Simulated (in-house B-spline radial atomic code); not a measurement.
# Mc⁷⁷⁺: excited configurations

Aim: the energies of several excited configurations of Mc⁷⁷⁺ above a reference configuration, each from its own self-consistent run.

The numbers are computed with in-house B-spline radial atomic code version 1 (Dirac-Hartree-Fock, average of configuration, Fermi nucleus, basis-set limit), except any that are marked as measured or tabulated.

### Step 1. The system

```
element       : moscovium (Z = 115)
charge        : +77
electrons     : 38
configuration : [Kr] 4d2
Hamiltonian   : Dirac-Coulomb
nucleus       : Fermi, rms radius 6.104 fm
```

Outer shells as boxes (Hund's rule):

[Kr] 4d2
```
[Kr] core
4d [↑ ][↑ ][  ][  ][  ]
```

The boxes draw the filling by Hund's rule, which heavy ions in jj coupling don't follow; these runs average over all states of the configuration.

The configuration is taken from the isoelectronic series, and need not be the lowest at this charge.

Input settings:

```ini
Z = 115
electrons = 38.0
configuration = [Kr] 4d2
hamiltonian = dirac
method = hf
spin_polarised = False
nucleus = fermi
rms_radius = 6.103572572549927
mass_number = 290
atomic_mass = 290.196235
speed_of_light = 137.035999084
```

This reference run was done before. Its total energy is -45283.989320 hartree, and its levels are (the highest eight at most):

```csv
orbital,occupation,energy (eV),<r> (bohr)
3p3/2,4,-13052.6,0.1158
3d3/2,4,-12289.6,0.09862
3d5/2,6,-11758.6,0.1048
4s1/2,2,-7930.02,0.2040
4p1/2,2,-7681.90,0.1981
4p3/2,4,-6582.81,0.2320
4d3/2,0.8,-6251.42,0.2189
4d5/2,1.2,-6063.79,0.2272
```

### Step 2. Run with [Ar] 3d10 4s2 4p5 4d2 7d1

Settings: those of step 1 with these lines changed.

```diff
@@ -2,3 +2,3 @@
 electrons = 38.0
-configuration = [Kr] 4d2
+configuration = [Ar] 3d10 4s2 4p5 4d2 7d1
 hamiltonian = dirac
```

Results of the run (chosen fields of its result record, rounded):

```text
status: converged
iterations: 8
energy [hartree]: {"total": -45096.4892246, "kinetic": 68892.5298809, "nuclear": -120177.422185, "coulomb": 6671.79523729, "exact_exchange": -483.392158058}
breit [hartree]: {"gaunt": 92.81565, "retardation": -8.921526, "frequency_dependence": -2.84293}
qed [hartree]: {"uehling": -37.9465, "wichmann_kroll": 2.427742}
recoil [hartree]: 0.04245269
orbitals [hartree, bohr; first row names the columns]:
  - ["name", "occ", "eps", "<r>"]
  - ["1s1/2", 2.0, -7807.4723, 0.0093168]
  - ["2s1/2", 2.0, -1773.3107, 0.038117]
  - ["2p1/2", 2.0, -1735.0195, 0.0293]
  - ["2p3/2", 4.0, -1268.8363, 0.043166]
  - ["3s1/2", 2.0, -618.7778, 0.10042]
  - ["3p1/2", 2.0, -600.43153, 0.092523]
  - ["3p3/2", 4.0, -482.80883, 0.11581]
  - ["3d3/2", 4.0, -454.93453, 0.098517]
  - ["3d5/2", 6.0, -435.37649, 0.10473]
  - ["4s1/2", 2.0, -293.63326, 0.20354]
  - ["4p1/2", 1.6667, -284.8007, 0.19756]
  - ["4p3/2", 3.3333, -244.20374, 0.23113]
  - ["4d3/2", 0.8, -232.01758, 0.2181]
  - ["4d5/2", 1.2, -225.07131, 0.22628]
  - ["7d3/2", 0.4, -68.499721, 0.81591]
  - ["7d5/2", 0.6, -67.397804, 0.82995]
sum_r [bohr^k]: {"-1": 1046.2, "1": 4.974807, "2": 1.49252}
energy_minus_base [hartree]: 187.500096
```

It took 0.66 s on 1 thread, shared host.

energy_minus_base is the energy less that of the reference run.

### Step 3. Run with [Ar] 3d10 4s2 4p5 4d2 5f1

Settings: those of step 2 with these lines changed.

```diff
@@ -2,3 +2,3 @@
 electrons = 38.0
-configuration = [Ar] 3d10 4s2 4p5 4d2 7d1
+configuration = [Ar] 3d10 4s2 4p5 4d2 5f1
 hamiltonian = dirac
```

From the record:

```text
status: converged
iterations: 8
energy [hartree]: {"total": -45158.5925144, "kinetic": 68952.8145556, "nuclear": -120356.929511, "coulomb": 6729.49161203, "exact_exchange": -483.969171264}
breit [hartree]: {"gaunt": 92.82392, "retardation": -8.926164, "frequency_dependence": -2.841681}
qed [hartree]: {"uehling": -37.94526, "wichmann_kroll": 2.427662}
recoil [hartree]: 0.04250381
orbitals [hartree, bohr; first row names the columns]:
  - ["name", "occ", "eps", "<r>"]
  - ["1s1/2", 2.0, -7805.9001, 0.0093168]
  - ["2s1/2", 2.0, -1771.6913, 0.038116]
  - ["2p1/2", 2.0, -1733.4144, 0.029299]
  - ["2p3/2", 4.0, -1267.2077, 0.043165]
  - ["3s1/2", 2.0, -617.15925, 0.10043]
  - ["3p1/2", 2.0, -598.80798, 0.092534]
  - ["3p3/2", 4.0, -481.22553, 0.11584]
  - ["3d3/2", 4.0, -453.32562, 0.098541]
  - ["3d5/2", 6.0, -433.77441, 0.10475]
  - ["4s1/2", 2.0, -292.24798, 0.20368]
  - ["4p1/2", 1.6667, -283.40328, 0.19771]
  - ["4p3/2", 3.3333, -242.88947, 0.23137]
  - ["4d3/2", 0.8, -230.67056, 0.2184]
  - ["4d5/2", 1.2, -223.74335, 0.22661]
  - ["5f5/2", 0.42857, -130.56867, 0.36952]
  - ["5f7/2", 0.57143, -129.48122, 0.37366]
sum_r [bohr^k]: {"-1": 1047.761, "1": 4.524756, "2": 0.8870172}
energy_minus_base [hartree]: 125.396806
```

Wall time 0.74 s (1 thread, shared host).

### Step 4. Configuration [Ar] 3d9 4s2 4p6 4d3

Settings: those of step 3 with these lines changed.

```diff
@@ -2,3 +2,3 @@
 electrons = 38.0
-configuration = [Ar] 3d10 4s2 4p5 4d2 5f1
+configuration = [Ar] 3d9 4s2 4p6 4d3
 hamiltonian = dirac
```

From the record:

```text
status: converged
iterations: 8
energy [hartree]: {"total": -45070.9098523, "kinetic": 68935.1081436, "nuclear": -120205.057985, "coulomb": 6678.88534326, "exact_exchange": -479.845354384}
breit [hartree]: {"gaunt": 92.77067, "retardation": -8.935366, "frequency_dependence": -2.865462}
qed [hartree]: {"uehling": -37.98225, "wichmann_kroll": 2.430486}
recoil [hartree]: 0.04239219
orbitals [hartree, bohr; first row names the columns]:
  - ["name", "occ", "eps", "<r>"]
  - ["1s1/2", 2.0, -7807.634, 0.0093172]
  - ["2s1/2", 2.0, -1774.024, 0.038115]
  - ["2p1/2", 2.0, -1735.6751, 0.029297]
  - ["2p3/2", 4.0, -1269.5369, 0.043152]
  - ["3s1/2", 2.0, -618.50527, 0.10028]
  - ["3p1/2", 2.0, -600.24709, 0.092318]
  - ["3p3/2", 4.0, -482.22455, 0.1155]
  - ["3d3/2", 3.6, -454.9395, 0.098261]
  - ["3d5/2", 5.4, -435.28455, 0.10443]
  - ["4s1/2", 2.0, -292.6747, 0.20339]
  - ["4p1/2", 2.0, -283.67696, 0.19742]
  - ["4p3/2", 4.0, -242.95874, 0.23114]
  - ["4d3/2", 1.2, -230.78114, 0.21796]
  - ["4d5/2", 1.8, -223.81052, 0.22625]
sum_r [bohr^k]: {"-1": 1046.441, "1": 4.485942, "2": 0.8271419}
energy_minus_base [hartree]: 213.079468
```

Run time: 0.57 s. Hardware: 1 thread, shared host.

Radial density 4πr²n(r) and radial functions P(r) = rR(r):

```csv
r (bohr),4πr²n,3d5/2,4d5/2
0.000876,77.92,0.0001,0.0001
0.00126,108.3,0.0003,0.0002
0.00180,143.0,0.0009,0.0006
0.00258,178.8,0.0023,0.0017
0.00369,206.8,0.0063,0.0045
0.00528,216.6,0.0166,0.0118
0.00757,203.6,0.0432,0.0306
0.0108,181.8,0.1069,0.0754
0.0155,182.8,0.2555,0.1791
0.0222,216.6,0.5664,0.3922
0.0319,227.6,1.1439,0.7719
0.0456,186.1,1.9932,1.2702
0.0654,188.0,2.8786,1.5860
0.0937,202.0,3.1752,1.0770
0.134,113.7,2.4168,-0.5639
0.192,80.53,1.0908,-2.2132
0.275,44.61,0.2372,-2.0739
0.394,4.505,0.0184,-0.7520
0.565,0.04306,0.0003,-0.0846
0.809,1.676e-05,0.0000,-0.0019
```

Clear maxima of the radial density (full grid of the record): 0.0053, 0.027, 0.078 bohr.

### Step 5. [Ar] 3d10 4s2 4p5 4d2 7g1

Settings: those of step 4 with these lines changed.

```diff
@@ -2,3 +2,3 @@
 electrons = 38.0
-configuration = [Ar] 3d9 4s2 4p6 4d3
+configuration = [Ar] 3d10 4s2 4p5 4d2 7g1
 hamiltonian = dirac
```

From the record:

```text
status: converged
iterations: 8
energy [hartree]: {"total": -45092.0128904, "kinetic": 68886.4098398, "nuclear": -120167.184196, "coulomb": 6672.04082174, "exact_exchange": -483.279356312}
breit [hartree]: {"gaunt": 92.77523, "retardation": -8.913596, "frequency_dependence": -2.842584}
qed [hartree]: {"uehling": -37.94707, "wichmann_kroll": 2.427777}
recoil [hartree]: 0.04249643
orbitals [hartree, bohr; first row names the columns]:
  - ["name", "occ", "eps", "<r>"]
  - ["1s1/2", 2.0, -7807.5654, 0.0093168]
  - ["2s1/2", 2.0, -1773.3777, 0.038116]
  - ["2p1/2", 2.0, -1735.0961, 0.029299]
  - ["2p3/2", 4.0, -1268.8941, 0.043165]
  - ["3s1/2", 2.0, -618.75495, 0.10041]
  - ["3p1/2", 2.0, -600.4184, 0.092515]
  - ["3p3/2", 4.0, -482.77149, 0.1158]
  - ["3d3/2", 4.0, -454.91498, 0.098506]
  - ["3d5/2", 6.0, -435.34983, 0.10471]
  - ["4s1/2", 2.0, -293.56492, 0.20354]
  - ["4p1/2", 1.6667, -284.73343, 0.19755]
  - ["4p3/2", 3.3333, -244.1376, 0.23113]
  - ["4d3/2", 0.8, -231.95062, 0.21812]
  - ["4d5/2", 1.2, -225.00411, 0.22631]
  - ["7g7/2", 0.44444, -63.462602, 0.79082]
  - ["7g9/2", 0.55556, -63.281389, 0.79373]
sum_r [bohr^k]: {"-1": 1046.111, "1": 4.942754, "2": 1.440093}
energy_minus_base [hartree]: 191.97643
```

Run time: 0.91 s. Hardware: 1 thread, shared host.

### Step 6. Configuration [Kr] 4d1 7s1

Settings: those of step 5 with these lines changed.

```diff
@@ -2,3 +2,3 @@
 electrons = 38.0
-configuration = [Ar] 3d10 4s2 4p5 4d2 7g1
+configuration = [Kr] 4d1 7s1
 hamiltonian = dirac
```

From the record:

```text
status: converged
iterations: 8
energy [hartree]: {"total": -45136.2488906, "kinetic": 69014.5566585, "nuclear": -120346.158982, "coulomb": 6683.14024798, "exact_exchange": -487.786815132}
breit [hartree]: {"gaunt": 93.12609, "retardation": -8.954181, "frequency_dependence": -2.866036}
qed [hartree]: {"uehling": -38.00642, "wichmann_kroll": 2.431809}
recoil [hartree]: 0.04243885
orbitals [hartree, bohr; first row names the columns]:
  - ["name", "occ", "eps", "<r>"]
  - ["1s1/2", 2.0, -7806.5551, 0.0093172]
  - ["2s1/2", 2.0, -1773.0594, 0.03812]
  - ["2p1/2", 2.0, -1734.6638, 0.029302]
  - ["2p3/2", 4.0, -1268.6337, 0.043167]
  - ["3s1/2", 2.0, -618.68508, 0.10041]
  - ["3p1/2", 2.0, -600.34921, 0.092456]
  - ["3p3/2", 4.0, -482.71888, 0.11568]
  - ["3d3/2", 4.0, -454.79166, 0.098524]
  - ["3d5/2", 6.0, -435.23066, 0.10473]
  - ["4s1/2", 2.0, -293.74366, 0.20355]
  - ["4p1/2", 2.0, -284.60892, 0.19763]
  - ["4p3/2", 4.0, -243.98211, 0.23129]
  - ["4d3/2", 0.4, -232.02203, 0.2181]
  - ["4d5/2", 0.6, -225.07473, 0.22632]
  - ["7s1/2", 1.0, -77.821779, 0.75182]
sum_r [bohr^k]: {"-1": 1047.669, "1": 4.899446, "2": 1.357923}
energy_minus_base [hartree]: 147.74043
```

Run time: 0.62 s. Hardware: 1 thread, shared host.

### Step 7. All configurations in order

| net move | configuration | energy above the reference (eV) | largest <r> (bohr) |
| --- | --- | --- | --- |
| 4p → 5f | [Ar] 3d10 4s2 4p5 4d2 5f1 | 3412.22 | 0.374 |
| 4d → 7s | [Kr] 4d1 7s1 | 4020.22 | 0.752 |
| 4p → 7d | [Ar] 3d10 4s2 4p5 4d2 7d1 | 5102.14 | 0.830 |
| 4p → 7g | [Ar] 3d10 4s2 4p5 4d2 7g1 | 5223.94 | 0.794 |
| 3d → 4d | [Ar] 3d9 4s2 4p6 4d3 | 5798.19 | 0.231 |

Quantum defects of the promoted electron, δ = n − ζ/√(−2ε) with ζ = 78 and ε its orbital energy in hartree:

| promotion | δ |
| --- | --- |
| 4p → 5f | 0.162 |
| 4d → 7s | 0.748 |
| 4p → 7d | 0.304 |
| 4p → 7g | 0.071 |

What this shows: The lowest of them is 4p → 5f at 3412.22 eV and the highest 3d → 4d at 5798.19 eV. Of those tabulated, the defect is largest for 7s (0.75) and least for 7g (0.07); at this charge much of the defect is relativistic. Two partly filled shells share a symmetry and can mix in the average, which may lower the energy, for: 4p → 7d; 3d → 4d. These are averages over configurations, without correlation, not spectroscopic levels.
